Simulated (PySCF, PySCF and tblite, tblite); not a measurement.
# C₅H₁₁NO: a scan of pyramidal angle, part 2 of 4

PySCF and tblite. Atoms count from 0. Earlier steps stand in the parts before.

## Step 9: Shieldings, coordinate held at -39.8: PBE0/pcSseg-1

The job: settings as JSON, then the geometry in Å.

```
{"job": {"kind": "nmr", "xc": "PBE0", "basis": "pcSseg-1", "every": 1, "pop": false}, "charge": 0, "multiplicity": 1}
C      2.743792    -0.110917     0.015994
O      1.596630    -0.682210    -0.568029
N      0.480484    -0.435393     0.251123
C     -0.594952    -1.298184     0.582256
C     -0.811255     0.051979    -0.073604
C     -1.276507     1.227734     0.756301
C     -1.297138     0.057922    -1.507968
H      2.670415     0.980364     0.046490
H      2.900174    -0.491149     1.029056
H      3.570037    -0.409496    -0.626818
H     -0.754016    -1.438553     1.643942
H     -0.797924    -2.175488    -0.024682
H     -0.957978     2.162089     0.298479
H     -2.362552     1.228349     0.824724
H     -0.857587     1.169784     1.756493
H     -0.853112    -0.765946    -2.062300
H     -1.012013     0.990323    -1.993005
H     -2.381301    -0.033342    -1.543406
```

What it wrote:

```text
coarse grid: 14400 points
cycle   1  E = -326.4844470351  dE =  8.958e-01  |g| = 5.215e-01  |ddm| = 3.648e+00
cycle   2  E = -326.4615445256  dE =  2.290e-02  |g| = 6.534e-01  |ddm| = 8.989e-01
cycle   3  E = -326.5413253559  dE = -7.978e-02  |g| = 1.133e-01  |ddm| = 5.095e-01
cycle   4  E = -326.5434708284  dE = -2.145e-03  |g| = 3.612e-02  |ddm| = 1.082e-01
cycle   5  E = -326.5437558384  dE = -2.850e-04  |g| = 4.995e-03  |ddm| = 3.334e-02
cycle   6  E = -326.5437602431  dE = -4.405e-06  |g| = 2.768e-03  |ddm| = 7.612e-03
final grid: 137336 points
cycle   7  E = -326.5951350597  dE = -3.410e-05  |g| = 1.300e-02  |ddm| = 3.336e-02
cycle   8  E = -326.5950937532  dE =  4.131e-05  |g| = 1.966e-02  |ddm| = 2.549e-02
cycle   9  E = -326.5951711825  dE = -7.743e-05  |g| = 1.972e-03  |ddm| = 1.517e-02
cycle  10  E = -326.5951719953  dE = -8.128e-07  |g| = 1.864e-04  |ddm| = 1.559e-03
cycle  11  E = -326.5951719994  dE = -4.082e-09  |g| = 1.246e-04  |ddm| = 2.818e-04
cycle  12  E = -326.5951720029  dE = -3.546e-09  |g| = 1.865e-05  |ddm| = 1.172e-04
cycle  13  E = -326.5951720030  dE = -6.742e-11  |g| = 6.271e-06  |ddm| = 2.277e-05
converged SCF energy = -326.5951720030

GIAO shielding tensors (ppm)
atom      isotropic    diamagn.    paramagn.     s11        s22        s33       span
  0 C      120.077     244.198    -124.121     87.642     92.183    180.407     92.765
  1 O      227.479     395.122    -167.644    137.936    169.288    375.211    237.274
  2 N       88.950     320.931    -231.982      0.145     44.038    222.666    222.522
  3 C      149.644     254.443    -104.799    119.133    141.680    188.119     68.986
  4 C      148.212     252.101    -103.889    103.531    146.684    194.421     90.890
  5 C      156.768     245.820     -89.052    130.332    150.509    189.464     59.131
  6 C      167.975     245.423     -77.448    150.755    164.023    189.148     38.393
  7 H       27.972      30.472      -2.500     23.701     26.553     33.663      9.961
  8 H       27.862      29.786      -1.925     23.969     26.127     33.488      9.519
  9 H       27.959      28.654      -0.694     24.558     24.816     34.504      9.945
 10 H       29.994      32.590      -2.596     24.236     27.287     38.460     14.224
 11 H       29.875      32.384      -2.509     25.266     28.702     35.657     10.390
 12 H       30.034      30.404      -0.370     26.888     27.677     35.536      8.648
 13 H       30.422      29.385       1.037     26.260     27.921     37.085     10.825
 14 H       30.881      30.761       0.120     26.384     28.838     37.422     11.037
 15 H       30.765      30.368       0.397     25.803     29.074     37.419     11.615
 16 H       30.340      30.034       0.305     26.567     28.113     36.339      9.772
 17 H       30.150      28.864       1.286     26.212     27.536     36.702     10.489
```

Wall time 35 s (1 thread of Arm Neoverse N1, shared host); peak memory 0.81 GiB.

In short: HOMO -6.19 eV, LUMO 1.47 eV; dipole 0.69 D.

## Step 10: Shieldings, coordinate held at 50.9: PBE0/pcSseg-1

The job: settings as JSON, then the geometry in Å.

```
{"job": {"kind": "nmr", "xc": "PBE0", "basis": "pcSseg-1", "every": 1, "pop": false}, "charge": 0, "multiplicity": 1}
C      2.615638    -0.415966     0.571721
O      1.623511     0.339278    -0.074688
N      0.548467    -0.473718    -0.549947
C     -0.325708    -1.021346     0.476369
C     -0.775835     0.102199    -0.377028
C     -0.946953     1.443908     0.299160
C     -1.739315    -0.130462    -1.521851
H      2.311068    -0.682597     1.597080
H      2.862189    -1.328488     0.016028
H      3.489890     0.236075     0.613283
H     -0.110236    -0.802310     1.515325
H     -0.640075    -2.037333     0.285008
H     -1.081118     2.229388    -0.441334
H     -1.834155     1.412391     0.934450
H     -0.075520     1.679960     0.901996
H     -1.796834    -1.182406    -1.780421
H     -1.428383     0.425401    -2.403996
H     -2.730064     0.217390    -1.233283
```

What it wrote:

```text
coarse grid: 14400 points
cycle   1  E = -326.4903375244  dE =  8.441e-01  |g| = 5.569e-01  |ddm| = 3.635e+00
cycle   2  E = -326.4504237998  dE =  3.991e-02  |g| = 7.431e-01  |ddm| = 9.775e-01
cycle   3  E = -326.5524859595  dE = -1.021e-01  |g| = 1.256e-01  |ddm| = 5.886e-01
cycle   4  E = -326.5552634752  dE = -2.778e-03  |g| = 3.512e-02  |ddm| = 1.122e-01
cycle   5  E = -326.5555374413  dE = -2.740e-04  |g| = 5.640e-03  |ddm| = 3.091e-02
cycle   6  E = -326.5555431724  dE = -5.731e-06  |g| = 2.663e-03  |ddm| = 7.507e-03
final grid: 137336 points
cycle   7  E = -326.6063056371  dE = -3.429e-05  |g| = 1.225e-02  |ddm| = 3.218e-02
cycle   8  E = -326.6062706837  dE =  3.495e-05  |g| = 1.830e-02  |ddm| = 2.253e-02
cycle   9  E = -326.6063375146  dE = -6.683e-05  |g| = 2.038e-03  |ddm| = 1.340e-02
cycle  10  E = -326.6063383781  dE = -8.634e-07  |g| = 2.002e-04  |ddm| = 1.663e-03
cycle  11  E = -326.6063383833  dE = -5.205e-09  |g| = 1.266e-04  |ddm| = 2.682e-04
cycle  12  E = -326.6063383868  dE = -3.558e-09  |g| = 1.939e-05  |ddm| = 1.125e-04
cycle  13  E = -326.6063383869  dE = -6.571e-11  |g| = 6.555e-06  |ddm| = 2.006e-05
converged SCF energy = -326.6063383869

GIAO shielding tensors (ppm)
atom      isotropic    diamagn.    paramagn.     s11        s22        s33       span
  0 C      128.707     244.344    -115.637     99.827    102.187    184.108     84.280
  1 O      223.080     396.577    -173.496    144.246    154.820    370.175    225.929
  2 N       97.042     315.303    -218.261    -11.321     38.613    263.834    275.155
  3 C      149.160     254.487    -105.327    118.202    143.297    185.980     67.777
  4 C      145.669     254.572    -108.904    100.893    151.744    184.370     83.476
  5 C      168.435     246.127     -77.692    151.750    165.535    188.020     36.270
  6 C      160.391     243.795     -83.404    138.275    152.399    190.498     52.223
  7 H       28.269      29.911      -1.642     23.668     26.721     34.418     10.750
  8 H       28.126      29.140      -1.014     24.514     25.411     34.454      9.940
  9 H       27.925      28.395      -0.470     23.825     25.180     34.769     10.944
 10 H       30.185      33.375      -3.190     26.904     27.984     35.667      8.763
 11 H       30.577      32.892      -2.315     25.344     27.043     39.344     14.000
 12 H       30.618      30.189       0.429     26.374     28.154     37.325     10.951
 13 H       30.272      29.766       0.506     25.797     28.040     36.980     11.184
 14 H       30.217      30.722      -0.504     24.030     30.637     35.984     11.954
 15 H       31.123      29.713       1.410     25.958     28.867     38.543     12.585
 16 H       29.993      29.118       0.876     25.962     27.731     36.287     10.325
 17 H       30.488      28.828       1.660     25.998     28.477     36.988     10.990
```

Wall time 35 s (1 thread of Arm Neoverse N1, shared host); peak memory 0.81 GiB.

Key values: HOMO -6.16 eV, LUMO 1.60 eV; dipole 1.71 D.

## Step 11: Shieldings, coordinate held at 19.9: PBE0/pcSseg-1

The job: settings as JSON, then the geometry in Å.

```
{"job": {"kind": "nmr", "xc": "PBE0", "basis": "pcSseg-1", "every": 1, "pop": false}, "charge": 0, "multiplicity": 1}
C      2.555781     0.015543     0.372802
O      1.804046    -0.592649    -0.679223
N      0.465027    -0.720695    -0.456350
C     -0.459473    -1.367996     0.379797
C     -0.742782    -0.029864    -0.292871
C     -0.838834     1.200816     0.595429
C     -1.652415     0.022473    -1.503336
H      2.256183     1.056078     0.527844
H      2.444553    -0.543426     1.307013
H      3.591701    -0.022786     0.044732
H     -0.324644    -1.365389     1.463079
H     -0.904325    -2.283764     0.002725
H     -0.545418     2.088796     0.037305
H     -1.863507     1.335831     0.936540
H     -0.194124     1.109061     1.466758
H     -1.480347    -0.845588    -2.132066
H     -1.449864     0.918836    -2.085578
H     -2.694888     0.038552    -1.192104
```

What it wrote:

```text
coarse grid: 14400 points
cycle   1  E = -326.4622322411  dE =  9.587e-01  |g| = 5.014e-01  |ddm| = 3.686e+00
cycle   2  E = -326.4492839529  dE =  1.295e-02  |g| = 5.885e-01  |ddm| = 9.354e-01
cycle   3  E = -326.5168616675  dE = -6.758e-02  |g| = 1.073e-01  |ddm| = 5.150e-01
cycle   4  E = -326.5186981506  dE = -1.836e-03  |g| = 3.319e-02  |ddm| = 9.102e-02
cycle   5  E = -326.5189317345  dE = -2.336e-04  |g| = 6.439e-03  |ddm| = 3.342e-02
cycle   6  E = -326.5189401523  dE = -8.418e-06  |g| = 2.680e-03  |ddm| = 8.549e-03
final grid: 137336 points
cycle   7  E = -326.5703864575  dE = -3.251e-05  |g| = 1.262e-02  |ddm| = 3.140e-02
cycle   8  E = -326.5703472570  dE =  3.920e-05  |g| = 1.911e-02  |ddm| = 2.360e-02
cycle   9  E = -326.5704193831  dE = -7.213e-05  |g| = 1.721e-03  |ddm| = 1.462e-02
cycle  10  E = -326.5704200204  dE = -6.373e-07  |g| = 1.398e-04  |ddm| = 1.526e-03
cycle  11  E = -326.5704200232  dE = -2.806e-09  |g| = 9.123e-05  |ddm| = 2.494e-04
cycle  12  E = -326.5704200251  dE = -1.895e-09  |g| = 1.704e-05  |ddm| = 8.912e-05
cycle  13  E = -326.5704200251  dE = -6.082e-11  |g| = 2.479e-06  |ddm| = 1.739e-05
converged SCF energy = -326.5704200251

GIAO shielding tensors (ppm)
atom      isotropic    diamagn.    paramagn.     s11        s22        s33       span
  0 C      126.332     246.823    -120.491     93.163    103.550    182.285     89.122
  1 O      252.858     391.451    -138.593    192.363    222.326    343.885    151.522
  2 N      108.860     322.116    -213.256     29.181    123.275    174.123    144.942
  3 C      151.578     253.768    -102.190    119.734    141.037    193.964     74.230
  4 C      143.820     251.565    -107.744     99.799    142.224    189.438     89.639
  5 C      163.690     247.201     -83.511    144.081    158.965    188.025     43.943
  6 C      157.445     245.406     -87.961    128.117    153.722    190.496     62.379
  7 H       28.527      30.968      -2.441     24.489     27.552     33.540      9.051
  8 H       28.344      30.269      -1.925     25.236     26.120     33.675      8.439
  9 H       28.130      28.845      -0.715     24.528     25.316     34.545     10.017
 10 H       29.306      32.467      -3.160     24.636     28.163     35.120     10.484
 11 H       29.799      31.642      -1.843     23.955     27.264     38.179     14.224
 12 H       30.067      30.727      -0.660     27.115     27.747     35.337      8.222
 13 H       30.051      29.789       0.262     26.120     27.619     36.414     10.294
 14 H       30.833      31.578      -0.746     26.503     29.287     36.709     10.205
 15 H       30.817      29.987       0.830     26.414     28.709     37.327     10.913
 16 H       29.983      29.597       0.386     26.762     27.955     35.231      8.470
 17 H       30.377      28.919       1.458     26.503     27.852     36.776     10.274
```

It took 36 s on 1 thread of Arm Neoverse N1, shared host; peak memory 0.81 GiB.

This run: HOMO -5.74 eV, LUMO 1.24 eV; dipole 2.09 D.

## Step 12: Shieldings, coordinate held at -19.7: PBE0/pcSseg-1

The job: settings as JSON, then the geometry in Å.

```
{"job": {"kind": "nmr", "xc": "PBE0", "basis": "pcSseg-1", "every": 1, "pop": false}, "charge": 0, "multiplicity": 1}
C      2.728083    -0.063735     0.205032
O      1.737158    -0.631435    -0.634694
N      0.482822    -0.540362    -0.061320
C     -0.542127    -1.324787     0.483974
C     -0.789302     0.024663    -0.182719
C     -1.092003     1.236297     0.678321
C     -1.504750     0.027051    -1.522667
H      2.548490     1.003681     0.360988
H      2.761814    -0.572229     1.172538
H      3.667399    -0.208909    -0.324936
H     -0.571924    -1.417928     1.567069
H     -0.888938    -2.216501    -0.038207
H     -0.809714     2.149481     0.158423
H     -2.156504     1.280815     0.898655
H     -0.540385     1.183682     1.612612
H     -1.208820    -0.837830    -2.111046
H     -1.251754     0.925979    -2.081943
H     -2.583126     0.003640    -1.377237
```

What it wrote:

```text
coarse grid: 14400 points
cycle   1  E = -326.4635273371  dE =  9.509e-01  |g| = 4.894e-01  |ddm| = 3.678e+00
cycle   2  E = -326.4500924943  dE =  1.343e-02  |g| = 5.820e-01  |ddm| = 8.798e-01
cycle   3  E = -326.5161771642  dE = -6.608e-02  |g| = 1.009e-01  |ddm| = 4.804e-01
cycle   4  E = -326.5177708412  dE = -1.594e-03  |g| = 3.559e-02  |ddm| = 8.956e-02
cycle   5  E = -326.5180408768  dE = -2.700e-04  |g| = 4.780e-03  |ddm| = 3.318e-02
cycle   6  E = -326.5180449621  dE = -4.085e-06  |g| = 2.579e-03  |ddm| = 6.844e-03
final grid: 137336 points
cycle   7  E = -326.5699482779  dE = -2.929e-05  |g| = 1.294e-02  |ddm| = 3.000e-02
cycle   8  E = -326.5699082748  dE =  4.000e-05  |g| = 1.945e-02  |ddm| = 2.483e-02
cycle   9  E = -326.5699833489  dE = -7.507e-05  |g| = 1.832e-03  |ddm| = 1.494e-02
cycle  10  E = -326.5699840603  dE = -7.114e-07  |g| = 1.431e-04  |ddm| = 1.499e-03
cycle  11  E = -326.5699840627  dE = -2.406e-09  |g| = 1.012e-04  |ddm| = 2.438e-04
cycle  12  E = -326.5699840650  dE = -2.375e-09  |g| = 1.550e-05  |ddm| = 9.727e-05
cycle  13  E = -326.5699840651  dE = -5.161e-11  |g| = 3.104e-06  |ddm| = 1.768e-05
converged SCF energy = -326.5699840651

GIAO shielding tensors (ppm)
atom      isotropic    diamagn.    paramagn.     s11        s22        s33       span
  0 C      118.537     245.274    -126.737     82.627     91.871    181.114     98.487
  1 O      243.486     393.383    -149.897    176.971    192.577    360.910    183.939
  2 N       98.349     325.466    -227.117     31.522    101.859    161.666    130.144
  3 C      147.694     253.312    -105.618    116.025    138.126    188.930     72.905
  4 C      142.934     250.278    -107.344     98.207    142.053    188.542     90.335
  5 C      156.863     246.697     -89.835    127.434    153.579    189.576     62.142
  6 C      164.586     245.285     -80.699    144.212    159.304    190.242     46.030
  7 H       28.112      30.721      -2.609     24.334     26.728     33.275      8.941
  8 H       28.005      30.057      -2.052     24.432     26.186     33.397      8.965
  9 H       27.929      28.780      -0.851     24.557     24.837     34.393      9.837
 10 H       29.406      32.354      -2.949     23.774     27.503     36.941     13.168
 11 H       29.431      31.840      -2.409     24.493     27.909     35.892     11.399
 12 H       29.930      30.587      -0.657     27.210     27.736     34.845      7.635
 13 H       30.261      29.671       0.590     26.217     27.895     36.671     10.454
 14 H       30.857      31.175      -0.317     26.758     28.982     36.832     10.075
 15 H       30.832      30.008       0.824     26.222     28.813     37.461     11.240
 16 H       30.128      29.676       0.453     26.689     28.213     35.484      8.795
 17 H       30.175      28.744       1.431     26.422     27.581     36.523     10.102
```

Wall time 35 s (1 thread of Arm Neoverse N1, shared host); peak memory 0.81 GiB.

In short: HOMO -5.70 eV, LUMO 1.26 eV; dipole 1.10 D.

## Step 13: Shieldings, coordinate held at -51: PBE0/pcSseg-1

The job: settings as JSON, then the geometry in Å.

```
{"job": {"kind": "nmr", "xc": "PBE0", "basis": "pcSseg-1", "every": 1, "pop": false}, "charge": 0, "multiplicity": 1}
C      2.695649    -0.180570    -0.169717
O      1.442564    -0.751042    -0.451502
N      0.490822    -0.339721     0.530556
C     -0.627503    -1.245735     0.675547
C     -0.808105     0.073415     0.021316
C     -1.443943     1.201917     0.801786
C     -1.058345     0.111101    -1.467653
H      2.656300     0.911765    -0.220679
H      3.053639    -0.480437     0.819278
H      3.364466    -0.562677    -0.938850
H     -0.946951    -1.402991     1.696651
H     -0.637328    -2.128400     0.049309
H     -1.131142     2.163212     0.398861
H     -2.528563     1.134121     0.735610
H     -1.146759     1.150159     1.845492
H     -0.478928    -0.661065    -1.968154
H     -0.767638     1.078842    -1.873591
H     -2.116032    -0.049082    -1.669891
```

What it wrote:

```text
coarse grid: 14400 points
cycle   1  E = -326.4973903086  dE =  8.462e-01  |g| = 5.469e-01  |ddm| = 3.622e+00
cycle   2  E = -326.4596290397  dE =  3.776e-02  |g| = 7.300e-01  |ddm| = 9.236e-01
cycle   3  E = -326.5576469196  dE = -9.802e-02  |g| = 1.225e-01  |ddm| = 5.634e-01
cycle   4  E = -326.5602952886  dE = -2.648e-03  |g| = 3.644e-02  |ddm| = 1.159e-01
cycle   5  E = -326.5605900795  dE = -2.948e-04  |g| = 5.229e-03  |ddm| = 3.230e-02
cycle   6  E = -326.5605945157  dE = -4.436e-06  |g| = 2.897e-03  |ddm| = 7.320e-03
final grid: 137336 points
cycle   7  E = -326.6119616569  dE = -3.336e-05  |g| = 1.233e-02  |ddm| = 3.006e-02
cycle   8  E = -326.6119246037  dE =  3.705e-05  |g| = 1.863e-02  |ddm| = 2.355e-02
cycle   9  E = -326.6119941803  dE = -6.958e-05  |g| = 2.090e-03  |ddm| = 1.419e-02
cycle  10  E = -326.6119950846  dE = -9.043e-07  |g| = 2.060e-04  |ddm| = 1.681e-03
cycle  11  E = -326.6119950898  dE = -5.226e-09  |g| = 1.320e-04  |ddm| = 2.932e-04
cycle  12  E = -326.6119950937  dE = -3.900e-09  |g| = 2.100e-05  |ddm| = 1.190e-04
cycle  13  E = -326.6119950938  dE = -7.799e-11  |g| = 8.377e-06  |ddm| = 2.479e-05
converged SCF energy = -326.6119950938

GIAO shielding tensors (ppm)
atom      isotropic    diamagn.    paramagn.     s11        s22        s33       span
  0 C      123.299     243.560    -120.260     93.544     95.047    181.307     87.763
  1 O      206.981     396.636    -189.655     98.492    143.282    379.170    280.678
  2 N       97.471     316.395    -218.925      4.952     18.379    269.082    264.130
  3 C      147.665     254.811    -107.146    116.457    145.569    180.969     64.512
  4 C      148.956     253.562    -104.606    102.746    152.222    191.900     89.154
  5 C      158.571     245.038     -86.466    136.957    149.361    189.397     52.440
  6 C      168.376     245.540     -77.163    151.792    165.446    187.891     36.099
  7 H       28.087      30.359      -2.272     23.507     26.671     34.083     10.576
  8 H       27.791      29.378      -1.586     23.613     25.907     33.854     10.241
  9 H       28.083      28.686      -0.603     24.587     24.891     34.770     10.183
 10 H       30.265      32.660      -2.395     24.907     27.191     38.698     13.791
 11 H       30.277      32.741      -2.464     25.734     29.035     36.063     10.329
 12 H       30.182      30.133       0.048     26.545     27.815     36.185      9.640
 13 H       30.431      29.057       1.374     26.241     27.765     37.287     11.046
 14 H       31.042      30.411       0.631     26.252     28.809     38.067     11.815
 15 H       30.356      30.661      -0.304     24.876     29.621     36.573     11.697
 16 H       30.531      30.420       0.111     26.707     27.958     36.928     10.221
 17 H       30.329      29.221       1.108     26.215     27.760     37.011     10.796
```

It took 35 s on 1 thread of Arm Neoverse N1, shared host; peak memory 0.81 GiB.

In short: HOMO -6.65 eV, LUMO 1.60 eV; dipole 0.65 D.

[end of part 2 of 4]
